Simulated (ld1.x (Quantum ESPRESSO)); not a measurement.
# Pseudopotential generation for curium: ultrasoft, PBE

Aim: build the potential from the settings below, then test how well it stands in for the atom: other configurations, scattering, ghost states and the plane-wave cutoff that it needs.

Program: ld1.x (Quantum ESPRESSO) 7.5. Reference atom: PBE, scalar-relativistic, spherical and spin-unpolarised. All values are calculated.

**1. Settings**

Typed settings, in words:

| Property | Result |
| --- | --- |
| element | curium (Cm, Z = 96) |
| type | ultrasoft |
| frozen core | [Xe] 4f14 5d10 |
| valence charge | 18 |
| reference configuration | 5f7 6s2 6p6 6d1 7s1.75 7p0.25 |
| partial waves | 6s (bound): rcut 1.90, rcutus 2.20 bohr; 7s (bound): rcut 1.90, rcutus 2.20 bohr; 6p (bound): rcut 2.75, rcutus 2.95 bohr; 7p (bound): rcut 2.75, rcutus 2.95 bohr; 6d (bound): rcut 3.90, rcutus 4.30 bohr; 6d channel at 2.8 Ry: rcut 3.90, rcutus 4.30 bohr; 5f (bound): rcut 1.30, rcutus 1.45 bohr; 5f channel at 0.05 Ry: rcut 1.30, rcutus 1.45 bohr |
| local potential | all-electron potential smoothed inside 3.15 bohr (lloc = -2) |
| core correction | not asked for |
| augmentation charge | PSQ, radius 1.20 bohr |

An earlier all-electron run gives the scale for the radii.

All-electron outer shells of the reference configuration (PBE, scalar-relativistic, ld1.x):

```csv
shell,level (eV),outermost node (bohr),outermost maximum (bohr)
5p,-247.90,0.38,0.65
5d,-121.45,0.40,0.73
6s,-56.47,0.72,1.23
6p,-26.36,0.82,1.49
5f,-7.21,0.40,0.91
7s,-4.79,1.60,3.23
6d,-2.32,0.98,2.25
7p,-1.31,2.06,4.76
```

**2. Generating the potential**

The input, Cm.in:

```
 &input
   title='Cm', zed=96., rel=1, dft='PBE', iswitch=3,
   config='[Rn] 5f7 6d1 7s1.75 7p0.25',
   nld=4, rlderiv=4.65, eminld=-6.0, emaxld=5.0, deld=0.02
 /
 &inputp
   pseudotype=3, tm=.true., lloc=-2, rcloc=3.15,
   nlcc=.false.,
   which_augfun='PSQ', rmatch_augfun=1.20,
   file_pseudopw='Cm.UPF', file_wfcaegen='ae.wfc', file_wfcncgen='nc.wfc', file_beta='beta', file_chi='chi', file_wfcusgen='us.wfc'
 /
8
6S  1  0   2.00   0.00  1.90  2.20  0.0
7S  2  0   1.75   0.00  1.90  2.20  0.0
6P  2  1   6.00   0.00  2.75  2.95  0.0
7P  3  1   0.25   0.00  2.75  2.95  0.0
6D  3  2   1.00   0.00  3.90  4.30  0.0
6D  3  2   0.00   2.80  3.90  4.30  0.0
5F  4  3   7.00   0.00  1.30  1.45  0.0
5F  4  3   0.00   0.05  1.30  1.45  0.0
 &test
   configts(1)='5f7 6s2 6p6 6d1 7s1.75 7p0.25'
 /
```

Run with:

```sh
$ ld1.x < Cm.in > Cm.out
```

What the program wrote to Cm.out (without the banner and most projector matrices):

```text
     Program LD1 v.7.5
     --------------------------- All-electron run ----------------------------

     Cm
     scalar relativistic calculation

     atomic number is 96.00
     dft =PBE   lsd =0 sic =0 latt =0  beta=0.20 tr2=1.0E-14
     Exchange-correlation= PBE
                           (   1   4   3   4   0   0   0)
     mesh =1295 r(mesh) = 100.54967 a.u. xmin = -7.00 dx = 0.01250
     1 Ry =  13.60569312 eV, c = 137.03599908

     n l     nl                  e(Ry)          e(Ha)          e(eV)
     1 0     1S 1( 2.00)     -9480.3154     -4740.1577   -128986.2619
     2 0     2S 1( 2.00)     -1802.2217      -901.1108    -24520.4748
     2 1     2P 1( 6.00)     -1471.8036      -735.9018    -20024.9076
     3 0     3S 1( 2.00)      -461.4681      -230.7341     -6278.5936
     3 1     3P 1( 6.00)      -370.7649      -185.3825     -5044.5140
     4 0     4S 1( 2.00)      -120.7401       -60.3701     -1642.7528
     4 1     4P 1( 6.00)       -91.1936       -45.5968     -1240.7520
     3 2     3D 1(10.00)      -297.6955      -148.8477     -4050.3534
     5 0     5S 1( 2.00)       -27.5422       -13.7711      -374.7311
     5 1     5P 1( 6.00)       -18.2203        -9.1102      -247.9001
     4 2     4D 1(10.00)       -63.4029       -31.7015      -862.6405
     6 0     6S 1( 2.00)        -4.1502        -2.0751       -56.4668
     5 2     5D 1(10.00)        -8.9266        -4.4633      -121.4519
     4 3     4F 1(14.00)       -34.5974       -17.2987      -470.7217
     6 1     6P 1( 6.00)        -1.9375        -0.9688       -26.3612
     5 3     5F 1( 7.00)        -0.5298        -0.2649        -7.2084
     6 2     6D 1( 1.00)        -0.1706        -0.0853        -2.3210
     7 0     7S 1( 1.75)        -0.3518        -0.1759        -4.7866
     7 1     7P 1( 0.25)        -0.0960        -0.0480        -1.3063

     final scf error:  4.2E-15 reached in  28 iterations

     Etot =  -62451.254293 Ry,  -31225.627146 Ha, -849692.601055 eV

     Ekin =   75031.772678 Ry,   37515.886339 Ha, 1020859.273527 eV
     Encl = -159524.236604 Ry,  -79762.118302 Ha,-2170437.808918 eV
     Eh   =   23061.182321 Ry,   11530.591160 Ha,  313763.369713 eV
     Exc  =   -1019.972687 Ry,    -509.986344 Ha,  -13877.435377 eV

     normalization and overlap integrals

     s(1S/1S) =  1.000000  <r> =   0.0128  <r2> =    0.0002  r(max) =   0.0075
     s(2S/2S) =  1.000000  <r> =   0.0536  <r2> =    0.0034  r(max) =   0.0450
     s(2P/2P) =  1.000000  <r> =   0.0506  <r2> =    0.0031  r(max) =   0.0392
     s(3S/3S) =  1.000000  <r> =   0.1385  <r2> =    0.0220  r(max) =   0.1285
     s(3P/3P) =  1.000000  <r> =   0.1439  <r2> =    0.0240  r(max) =   0.1318
     s(4S/4S) =  1.000000  <r> =   0.2986  <r2> =    0.1006  r(max) =   0.2860
     s(4P/4P) =  1.000000  <r> =   0.3237  <r2> =    0.1189  r(max) =   0.3082
     s(3D/3D) =  1.000000  <r> =   0.1312  <r2> =    0.0201  r(max) =   0.1079
     s(5S/5S) =  1.000000  <r> =   0.6128  <r2> =    0.4196  r(max) =   0.5831
     s(5P/5P) =  1.000000  <r> =   0.6923  <r2> =    0.5377  r(max) =   0.6526
     s(4D/4D) =  1.000000  <r> =   0.3351  <r2> =    0.1291  r(max) =   0.3082
     s(6S/6S) =  1.000000  <r> =   1.3433  <r2> =    2.0161  r(max) =   1.2345
     s(5D/5D) =  1.000000  <r> =   0.8043  <r2> =    0.7343  r(max) =   0.7303
     s(4F/4F) =  1.000000  <r> =   0.3275  <r2> =    0.1250  r(max) =   0.2653
     s(6P/6P) =  1.000000  <r> =   1.6810  <r2> =    3.1858  r(max) =   1.4891
     s(5F/5F) =  1.000000  <r> =   1.2294  <r2> =    1.8700  r(max) =   0.9145
     s(6D/6D) =  1.000000  <r> =   3.1537  <r2> =   12.1536  r(max) =   2.2494
     s(7S/7S) =  1.000000  <r> =   3.8009  <r2> =   16.3842  r(max) =   3.2322
     s(7P/7P) =  1.000000  <r> =   5.9354  <r2> =   40.7844  r(max) =   4.7619

     ------------------------ End of All-electron run ------------------------

     --------------------- Generating US pseudopotential ---------------------

      Generating local potential from pseudized AE potential:
      Matching radius rcloc =   3.1500
      Enforcing V''(0)=0 (lloc=-2)

      Local pseudo, rcloc= 3.113 Estimated cut-off energy=     3.43 Ry
      Wfc-us  6S rcutus= 2.194  Estimated cut-off energy=    11.68 Ry
      Wfc-us  7S rcutus= 2.194  Estimated cut-off energy=    23.42 Ry
      Wfc-us  6P rcutus= 2.961  Estimated cut-off energy=    10.00 Ry
      Wfc-us  7P rcutus= 2.961  Estimated cut-off energy=    18.64 Ry
      Wfc-us  6D rcutus= 4.309  Estimated cut-off energy=     6.31 Ry
      Wfc-us  6D rcutus= 4.309  Estimated cut-off energy=    10.06 Ry
      Wfc-us  5F rcutus= 1.434  Estimated cut-off energy=    76.73 Ry
      Wfc-us  5F rcutus= 1.434  Estimated cut-off energy=    79.71 Ry

     Q pseudized with Bessel functions
     Expected ecutrho=     415.3392 due to l1=  3   l2=  3

     ------------------- End of pseudopotential generation -------------------

     [... the all-electron block is printed once more ...]


     Computing logarithmic derivative in   4.67356
     Computing logarithmic derivative in   4.67356
     Computing the partial wave expansion
     R is outside the sphere for l=    0 j= 0.00
     R is outside the sphere for l=    0 j= 0.00
     R is outside the sphere for l=    1 j= 0.00
     R is outside the sphere for l=    1 j= 0.00
     R is outside the sphere for l=    2 j= 0.00
     R is outside the sphere for l=    2 j= 0.00
     R is outside the sphere for l=    3 j= 0.00
     R is outside the sphere for l=    3 j= 0.00

     ---------------------- Testing the pseudopotential ----------------------

     Cm
     scalar relativistic calculation

     atomic number is 96.00   valence charge is 18.00
     dft =PBE   lsd =0 sic =0 latt =0  beta=0.20 tr2=1.0E-14
     mesh =1295 r(mesh) = 100.54967 xmin = -7.00 dx = 0.01250

     n l     nl             e AE (Ry)        e PS (Ry)    De AE-PS (Ry)
     4 3     5F   1( 7.00)       -0.52981       -0.52977       -0.00004
     1 0     6S   1( 2.00)       -4.15023       -4.15020       -0.00003
     2 1     6P   1( 6.00)       -1.93752       -1.93749       -0.00003
     3 2     6D   1( 1.00)       -0.17059       -0.17058       -0.00001
     2 0     7S   1( 1.75)       -0.35181       -0.35180       -0.00000
     3 1     7P   1( 0.25)       -0.09601       -0.09601       -0.00000

     eps = 3.2E-16  iter =  6

     Etot =  -62451.254293 Ry,  -31225.627146 Ha, -849692.601055 eV
     Etotps =  -191.405994 Ry,     -95.702997 Ha,   -2604.211216 eV

     Ekin =      78.749351 Ry,      39.374676 Ha,    1071.439505 eV
     Encl =    -353.080811 Ry,    -176.540405 Ha,   -4803.909158 eV
     Ehrt =     172.905554 Ry,      86.452777 Ha,    2352.499901 eV
     Ecxc =     -19.671561 Ry,      -9.835780 Ha,    -267.645220 eV
     Epseu=     -70.308527 Ry,     -35.154264 Ha,    -956.596244 eV

     ---------------------- End of pseudopotential test ----------------------
```

Wall time 3.3 s (1 thread of Neoverse-V1, shared host). (Generation and the later configuration tests together.)

All-electron and pseudo partial waves u(r) = r·R(r), from the program's wave files:

| r (bohr) | 7p AE | 7p PS |
| --- | --- | --- |
| 0.215 | 0.0641 | 0.0442 |
| 0.430 | -0.0617 | 0.1622 |
| 0.645 | -0.0910 | 0.3150 |
| 0.860 | 0.0384 | 0.4533 |
| 1.075 | 0.1470 | 0.5340 |
| 1.290 | 0.1858 | 0.5340 |
| 1.505 | 0.1671 | 0.4557 |
| 1.720 | 0.1132 | 0.3230 |
| 1.935 | 0.0426 | 0.1701 |
| 2.150 | -0.0329 | 0.0279 |
| 2.365 | -0.1061 | -0.0862 |
| 2.580 | -0.1734 | -0.1702 |
| 2.795 | -0.2333 | -0.2332 |
| 3.010 | -0.2851 | -0.2851 |
| 3.225 | -0.3290 | -0.3290 |
| 3.440 | -0.3653 | -0.3653 |
| 3.655 | -0.3944 | -0.3944 |
| 3.870 | -0.4168 | -0.4168 |
| 4.085 | -0.4334 | -0.4334 |
| 4.300 | -0.4445 | -0.4445 |
| 4.515 | -0.4509 | -0.4509 |
| 4.730 | -0.4532 | -0.4532 |
| 4.945 | -0.4520 | -0.4520 |
| 5.160 | -0.4479 | -0.4479 |
| 5.375 | -0.4414 | -0.4414 |
| 5.590 | -0.4330 | -0.4330 |

(Continued in part 2 of 2.)
